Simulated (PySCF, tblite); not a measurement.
**C₅H₁₁GaGe: geometry, infrared bands and NMR shifts**

Wanted: the infrared bands and NMR shifts of C₅H₁₁GaGe (`[GaH2][CH2][C@@H]1C=C[CH2][GeH2]1`), by calculation.

Programs: tblite 0.8.0 and PySCF 2.14.0, with density-fitted response routines of our own. Each step states its level of theory. These are calculated values for one molecule in the gas phase, unless marked as measured. Atoms are numbered from 0 throughout.

## Step 1: Starting geometry

18 atoms, charge 0, multiplicity 1; geometry from: force field or distance geometry start.

Bonds of the start (Å): Ga0–C1 1.90, C1–C2 1.49, C2–C3 1.49, C3–C4 1.27, C4–C5 1.47, C5–Ge6 1.98, Ge6–C2 1.95, Ga0–H7 1.69, Ga0–H8 1.67, C1–H9 1.09, C1–H10 1.12, C2–H11 1.13, C3–H12 1.12, C4–H13 1.14, C5–H14 1.11, C5–H15 1.12, Ge6–H16 1.53, Ge6–H17 1.55.

## Step 2: Optimising the geometry with GFN2-xTB

The job: settings as JSON, then the geometry in Å.

```
{"job": {"kind": "relax", "xc": "GFN2-xTB", "basis": "xTB"}, "charge": 0, "multiplicity": 1}
Ga     2.608200     0.059700     0.599900
C      1.289800    -1.172000    -0.008300
C     -0.166800    -0.885800    -0.148700
C     -0.467500     0.210900    -1.109200
C     -1.388600     1.054200    -0.863400
C     -2.196100     0.974100     0.360200
Ge    -0.900700    -0.041800     1.453100
H      3.267000     1.509100     0.024400
H      4.103100    -0.680100     0.584500
H      1.687000    -1.449000    -0.986400
H      1.394700    -2.027800     0.707500
H     -0.761400    -1.819300    -0.399000
H      0.151900     0.261400    -2.039600
H     -1.609500     1.892000    -1.602300
H     -3.112500     0.362900     0.242200
H     -2.388300     1.964900     0.834700
H      0.098100     0.863400     2.181900
H     -1.617100    -1.070400     2.362500
```

Launch:

```bash
OMP_NUM_THREADS=1 python probes_run.py task.json out
```

The driver reads the jobs from task.json and runs them one after another.

The program printed:

```text
step      E/eV     max force
  0    -525.45218    4.784
  1    -525.75476    3.734
  2    -525.96992    1.285
  3    -526.07410    0.962
  4    -526.14355    0.898
  5    -526.22935    0.936
  6    -526.29237    0.786
  7    -526.33749    0.431
  8    -526.36172    0.395
  9    -526.37875    0.319
 10    -526.39111    0.337
 11    -526.40361    0.287
 12    -526.41292    0.232
 13    -526.42103    0.220
 14    -526.42862    0.220
 15    -526.43545    0.186
 16    -526.44068    0.167
 17    -526.44423    0.131
 18    -526.44706    0.125
 19    -526.45007    0.143
 20    -526.45322    0.167
 21    -526.45634    0.149
 22    -526.45938    0.134
 23    -526.46245    0.127
 24    -526.46568    0.151
 25    -526.46894    0.173
 26    -526.47187    0.130
 27    -526.47448    0.136
 28    -526.47729    0.133
 29    -526.48078    0.183
 30    -526.48481    0.189
 31    -526.48891    0.172
 32    -526.49326    0.210
 33    -526.49878    0.236
 34    -526.50573    0.284
 35    -526.51280    0.266
 36    -526.51845    0.200
 37    -526.52265    0.223
 38    -526.52670    0.202
 39    -526.53139    0.170
 40    -526.53543    0.125
 41    -526.53800    0.116
 42    -526.53995    0.111
 43    -526.54244    0.158
 44    -526.54624    0.173
 45    -526.55313    0.165
 46    -526.55632    0.143
 47    -526.56002    0.126
 48    -526.56356    0.148
 49    -526.56723    0.126
 50    -526.56988    0.102
 51    -526.57168    0.094
 52    -526.57321    0.112
 53    -526.57497    0.127
 54    -526.57660    0.093
 55    -526.57765    0.064
 56    -526.57821    0.064
 57    -526.57870    0.067
 58    -526.57942    0.074
 59    -526.58065    0.120
 60    -526.58255    0.148
 61    -526.58505    0.133
 62    -526.58766    0.145
 63    -526.59004    0.117
 64    -526.59231    0.133
 65    -526.59455    0.158
 66    -526.59692    0.143
 67    -526.59962    0.147
 68    -526.60269    0.140
 69    -526.60584    0.142
 70    -526.60865    0.159
 71    -526.61068    0.177
 72    -526.61334    0.173
 73    -526.61680    0.150
 74    -526.62064    0.179
 75    -526.62481    0.144
 76    -526.62773    0.104
 77    -526.62965    0.113
 78    -526.63158    0.128
 79    -526.63361    0.111
 80    -526.63854    0.138
 81    -526.64168    0.142
 82    -526.64469    0.104
 83    -526.64661    0.105
 84    -526.64878    0.084
 85    -526.65173    0.153
 86    -526.65556    0.206
 87    -526.65940    0.233
 88    -526.66409    0.189
 89    -526.66810    0.151
 90    -526.67173    0.123
 91    -526.67448    0.195
 92    -526.67743    0.177
 93    -526.68069    0.128
 94    -526.68556    0.121
 95    -526.68786    0.102
 96    -526.68964    0.088
 97    -526.69138    0.082
 98    -526.69284    0.092
 99    -526.69420    0.072
100    -526.69539    0.079
101    -526.69639    0.076
102    -526.69749    0.074
103    -526.69894    0.089
104    -526.70061    0.097
105    -526.70179    0.066
106    -526.70263    0.068
107    -526.70347    0.058
108    -526.70443    0.067
109    -526.70554    0.071
110    -526.70651    0.068
111    -526.70728    0.073
112    -526.70835    0.079
113    -526.71049    0.120
114    -526.71454    0.228
115    -526.72029    0.264
116    -526.72686    0.229
117    -526.73724    0.214
118    -526.74331    0.232
119    -526.73402    0.548
120    -526.75936    0.266
121    -526.76752    0.312
122    -526.78349    0.345
123    -526.79561    0.285
124    -526.80368    0.275
125    -526.81326    0.180
126    -526.82178    0.202
127    -526.82891    0.223
128    -526.83888    0.170
129    -526.84718    0.191
130    -526.84879    0.193
131    -526.85828    0.160
132    -526.86132    0.135
133    -526.86451    0.114
134    -526.86561    0.079
135    -526.86666    0.048
136    -526.86710    0.037
137    -526.86740    0.031
138    -526.86751    0.021
139    -526.86758    0.017
140    -526.86764    0.014
141    -526.86770    0.014
142    -526.86776    0.016
143    -526.86781    0.013
144    -526.86784    0.010
```

The steps of the relaxation: (not every step is listed)

| step | energy from step 0 (eV) | largest force (eV/Å) |
| --- | --- | --- |
| 0 | 0.0000 | 4.7842 |
| 1 | -0.3026 | 3.7335 |
| 2 | -0.5177 | 1.2853 |
| 3 | -0.6219 | 0.9617 |
| 4 | -0.6914 | 0.8978 |
| 5 | -0.7772 | 0.9361 |
| 6 | -0.8402 | 0.7857 |
| 7 | -0.8853 | 0.4309 |
| 8 | -0.9095 | 0.3948 |
| 21 | -1.0042 | 0.1493 |
| 34 | -1.0535 | 0.2836 |
| 47 | -1.1078 | 0.1258 |
| 60 | -1.1304 | 0.1480 |
| 73 | -1.1646 | 0.1499 |
| 86 | -1.2034 | 0.2056 |
| 99 | -1.2420 | 0.0723 |
| 112 | -1.2562 | 0.0786 |
| 125 | -1.3611 | 0.1796 |
| 138 | -1.4153 | 0.0215 |
| 139 | -1.4154 | 0.0171 |
| 140 | -1.4155 | 0.0140 |
| 141 | -1.4155 | 0.0144 |
| 142 | -1.4156 | 0.0160 |
| 143 | -1.4156 | 0.0132 |
| 144 | -1.4157 | 0.0099 |

Close pairs (by a distance rule), those that changed most:

| bond | before (Å) | after (Å) | change (Å) |
| --- | --- | --- | --- |
| Ga0–C1 | 1.904 | 2.031 | +0.127 |
| Ga0–H7 | 1.693 | 1.568 | -0.125 |
| Ga0–H8 | 1.668 | 1.568 | -0.100 |
| C3–C4 | 1.273 | 1.338 | +0.065 |
| C4–H13 | 1.139 | 1.086 | -0.053 |
| C1–C2 | 1.491 | 1.544 | +0.053 |
| Ge6–H17 | 1.549 | 1.509 | -0.040 |
| C2–H11 | 1.135 | 1.096 | -0.039 |

The end geometry stands in the next job.

## Step 3: Infrared spectrum with GFN2-xTB

The job: settings as JSON, then the geometry in Å.

```
{"job": {"kind": "ir", "xc": "GFN2-xTB", "basis": "xTB"}, "charge": 0, "multiplicity": 1}
Ga     1.862504     0.586619     0.032623
C      1.348849    -1.371163     0.195057
C     -0.160578    -1.251501    -0.106526
C     -0.256448    -0.177115    -1.148280
C     -0.711728     1.040758    -0.833123
C     -1.343774     1.294225     0.498765
Ge    -1.168202    -0.456225     1.413260
H      1.684033     1.640379     1.179808
H      2.676364     1.140770    -1.187333
H      1.832476    -1.966846    -0.595496
H      1.513354    -1.903218     1.139612
H     -0.579152    -2.198947    -0.465056
H      0.119622    -0.402786    -2.142655
H     -0.728805     1.840801    -1.566844
H     -2.379910     1.612561     0.358974
H     -0.829851     2.104924     1.019734
H     -0.395088    -0.407014     2.702268
H     -2.492426    -1.119905     1.699275
```

The program printed:

```text
mode    cm-1     km/mol
  1      65.6      0.44
  2     101.0      3.87
  3     129.7     10.25
  4     224.5      2.72
  5     237.0      0.35
  6     293.6     13.73
  7     347.5     34.96
  8     358.0     27.50
  9     401.7     39.66
 10     452.3     29.12
 11     501.0    112.24
 12     519.1     99.31
 13     539.4     32.42
 14     557.6      6.59
 15     599.6    154.56
 16     628.6     86.41
 17     662.4     76.20
 18     724.8    366.05
 19     736.9     68.71
 20     762.1     62.89
 21     794.2      6.82
 22     818.2    193.26
 23     882.0      8.09
 24     945.7      0.86
 25     990.4      8.82
 26    1016.9     14.45
 27    1076.6      6.60
 28    1082.2     10.67
 29    1106.7     12.35
 30    1122.6     10.40
 31    1200.2      1.35
 32    1219.9      2.03
 33    1233.7      4.88
 34    1307.4     11.56
 35    1423.8     18.71
 36    1442.5      0.57
 37    1599.8    220.28
 38    1637.5      7.03
 39    1642.6    721.17
 40    1930.5    267.28
 41    2009.7    445.30
 42    2846.6     54.31
 43    2888.7     64.22
 44    2900.7     37.00
 45    2932.6     29.44
 46    2953.1     11.84
 47    2982.9     27.47
 48    3012.1     53.50
```

The strongest bands and the atoms that carry them (share of the mass-weighted mode):

| cm⁻¹ | km/mol | atoms |
| --- | --- | --- |
| 501 | 112.2 | H7 37 %, H8 22 % |
| 600 | 154.6 | H16 49 %, H17 31 % |
| 725 | 366.1 | H8 45 %, H7 45 % |
| 818 | 193.3 | H17 49 %, H16 45 % |
| 1600 | 220.3 | H7 61 %, H8 37 % |
| 1643 | 721.2 | H8 58 %, H7 36 % |
| 1930 | 267.3 | H17 66 %, H16 33 % |
| 2010 | 445.3 | H16 66 %, H17 33 % |

## Step 4: NMR shieldings: PBE0/pcSseg-1

Same as in step 3 but for these lines:

```diff
@@ -1,2 +1,2 @@
-{"job": {"kind": "ir", "xc": "GFN2-xTB", "basis": "xTB"}, "charge": 0, "multiplicity": 1}
+{"job": {"kind": "nmr", "xc": "PBE0", "basis": "pcSseg-1"}, "charge": 0, "multiplicity": 1}
 Ga     1.862504     0.586619     0.032623
```

With the program's defaults for keys left out, this is: GIAO PBE0/pcSseg-1 NMR shielding, non-relativistic, gas phase.

The program printed:

```text
coarse grid: 67928 points
cycle   1  E = -4197.6197699569  dE = -4.501e-01  |g| = 1.298e+00  |ddm| = 4.065e+00
cycle   2  E = -4197.5325720073  dE =  8.720e-02  |g| = 1.443e+00  |ddm| = 1.396e+00
cycle   3  E = -4197.7502483356  dE = -2.177e-01  |g| = 1.470e-01  |ddm| = 9.360e-01
cycle   4  E = -4197.7533284651  dE = -3.080e-03  |g| = 7.708e-02  |ddm| = 1.911e-01
cycle   5  E = -4197.7547307063  dE = -1.402e-03  |g| = 1.545e-02  |ddm| = 8.353e-02
cycle   6  E = -4197.7547853243  dE = -5.462e-05  |g| = 4.312e-03  |ddm| = 1.586e-02
cycle   7  E = -4197.7547889278  dE = -3.603e-06  |g| = 8.786e-04  |ddm| = 4.219e-03
final grid: 141464 points
cycle   8  E = -4197.7547409893  dE = -3.764e-08  |g| = 1.070e-03  |ddm| = 3.607e-03
cycle   9  E = -4197.7547407491  dE =  2.401e-07  |g| = 1.517e-03  |ddm| = 2.541e-03
cycle  10  E = -4197.7547412398  dE = -4.907e-07  |g| = 1.709e-04  |ddm| = 1.396e-03
cycle  11  E = -4197.7547412472  dE = -7.422e-09  |g| = 4.171e-05  |ddm| = 2.084e-04
cycle  12  E = -4197.7547412476  dE = -3.947e-10  |g| = 5.635e-06  |ddm| = 4.582e-05
converged SCF energy = -4197.7547412476

GIAO shielding tensors (ppm)
atom      isotropic    diamagn.    paramagn.     s11        s22        s33       span
  0 Ga    1326.231    2636.565   -1310.333   1247.425   1264.639   1466.630    219.205
  1 C      171.534     250.042     -78.508    154.203    173.283    187.115     32.912
  2 C      154.728     248.505     -93.777    143.110    152.950    168.124     25.014
  3 C       33.771     255.784    -222.013    -75.520     40.924    135.908    211.428
  4 C       48.098     254.624    -206.526    -48.678     50.423    142.548    191.225
  5 C      166.515     250.627     -84.112    153.760    160.759    185.027     31.267
  6 Ge    1447.152    2754.740   -1307.588   1322.494   1444.139   1574.824    252.330
  7 H       26.288      28.484      -2.195     19.980     24.518     34.368     14.388
  8 H       26.275      28.443      -2.168     19.923     22.131     36.772     16.849
  9 H       29.895      30.478      -0.583     25.724     26.578     37.384     11.660
 10 H       30.438      30.429       0.009     25.019     28.967     37.327     12.308
 11 H       28.800      31.381      -2.581     23.498     26.627     36.274     12.777
 12 H       24.835      32.536      -7.701     22.301     25.045     27.159      4.857
 13 H       25.491      31.231      -5.741     22.902     26.246     27.323      4.421
 14 H       29.773      29.096       0.678     23.920     26.556     38.844     14.924
 15 H       29.260      29.526      -0.266     25.361     26.690     35.729     10.368
 16 H       27.306      29.231      -1.925     21.150     22.593     38.175     17.025
 17 H       27.291      29.156      -1.865     20.555     21.468     39.849     19.294
```

Wall time 77 s (1 thread of Arm Neoverse V1, shared host); peak memory 0.95 GiB.

Shifts follow as δ = σ(reference) − σ, with reference shieldings (ppm) from runs at the same level and on the same kind of geometry: ¹H TMS 31.72, ¹³C TMS 186.9, ⁷³Ge GeMe4 1331. The references are single molecules in the gas phase. Atoms listed in one row are averaged.

| atoms | environment | σ (ppm) | δ (ppm) |
| --- | --- | --- | --- |
| C3 | alkene CH | 33.8 | 153.2 |
| C4 | alkene CH | 48.1 | 138.8 |
| C2 | allylic sp3 CH bonded to Ge | 154.7 | 32.2 |
| C5 | allylic sp3 CH2 bonded to Ge | 166.5 | 20.4 |
| C1 | sp3 CH2 bonded to Ga | 171.5 | 15.4 |
| H12 | hydrogen on an alkene CH | 24.83 | 6.88 |
| H13 | hydrogen on an alkene CH | 25.49 | 6.23 |
| H7, H8 | hydrogen on a Ga bonded to C | 26.28 | 5.44 |
| H17 | hydrogen on a germanium bonded to 2 C, in a 5-membered ring | 27.29 | 4.43 |
| H16 | hydrogen on a germanium bonded to 2 C, in a 5-membered ring | 27.31 | 4.41 |
| H11 | hydrogen on an allylic sp3 CH bonded to Ge | 28.80 | 2.92 |
| H15 | hydrogen on an allylic sp3 CH2 bonded to Ge | 29.26 | 2.46 |
| H14 | hydrogen on an allylic sp3 CH2 bonded to Ge | 29.77 | 1.94 |
| H9 | hydrogen on an sp3 CH2 bonded to Ga | 29.90 | 1.82 |
| H10 | hydrogen on an sp3 CH2 bonded to Ga | 30.44 | 1.28 |
| Ga0 | Ga bonded to C, 2 H | 1326 | – |
| Ge6 | germanium bonded to 2 C, 2 H, in a 5-membered ring | 1447 | -116 |

Charges from the same density, by scheme (e):

| atoms | Mulliken | IAO | Hirshfeld | ESP fit |
| --- | --- | --- | --- | --- |
| Ga0 | 0.42 | 0.43 | 0.33 | 0.61 |
| C1 | -0.47 | -0.53 | -0.19 | -0.51 |
| C2 | -0.46 | -0.33 | -0.11 | 0.17 |
| C3 | -0.13 | -0.14 | -0.03 | -0.26 |
| C4 | -0.16 | -0.13 | -0.03 | -0.12 |
| C5 | -0.41 | -0.51 | -0.15 | -0.20 |
| Ge6 | 0.45 | 0.60 | 0.34 | 0.21 |

Mayer bond orders: Ga0–C1 0.81, C1–C2 0.96, C2–C3 0.96, C3–C4 1.74, C4–C5 1.01, C5–Ge6 0.93, Ge6–C2 0.88.

Ring of atoms C2, C3, C4, C5, Ge6: NICS(0) -2.4, NICS(1) -3.3, NICS(1)zz -6.3 ppm (means of both faces).

## Step 5: Summary of results

```
                                                              quantity                                                           value
                             strongest single infrared mode (GFN2-xTB)                                           1643 cm⁻¹, 721 km/mol
                                          zero-point energy (GFN2-xTB)                                                   79.8 kcal/mol
                                ¹³C shifts against TMS (PBE0/pcSseg-1)                              153.2, 138.8, 32.2, 20.4, 15.4 ppm
¹H shifts against TMS (PBE0/pcSseg-1, means over atoms taken as alike)  6.88, 6.23, 5.44, 4.43, 4.41, 2.92, 2.46, 1.94, 1.82, 1.28 ppm
                             ⁷³Ge shifts against GeMe4 (PBE0/pcSseg-1)                                                        -116 ppm
                                      shieldings of Ga (PBE0/pcSseg-1)                                                  Ga0 1326.2 ppm
```

In words: The optimisation took 144 steps and gained 1.416 eV; among the close pairs (by a distance rule), Ga0–C1 changed most, from 1.904 to 2.031 Å. No mode is imaginary among the 48: a minimum at this level. The strongest single mode, at 1643 cm⁻¹, moves mainly H8 and H7. Unscaled tight-binding wavenumbers are off by several per cent, some by more. Its intensities can rank the bands wrongly. At PBE0/pcSseg-1: Shielding is most anisotropic at Ge6 (span 252 ppm, paramagnetic term -1308 ppm). Spin-orbit coupling is left out, which matters for shieldings and couplings at and beside the heavy atoms.
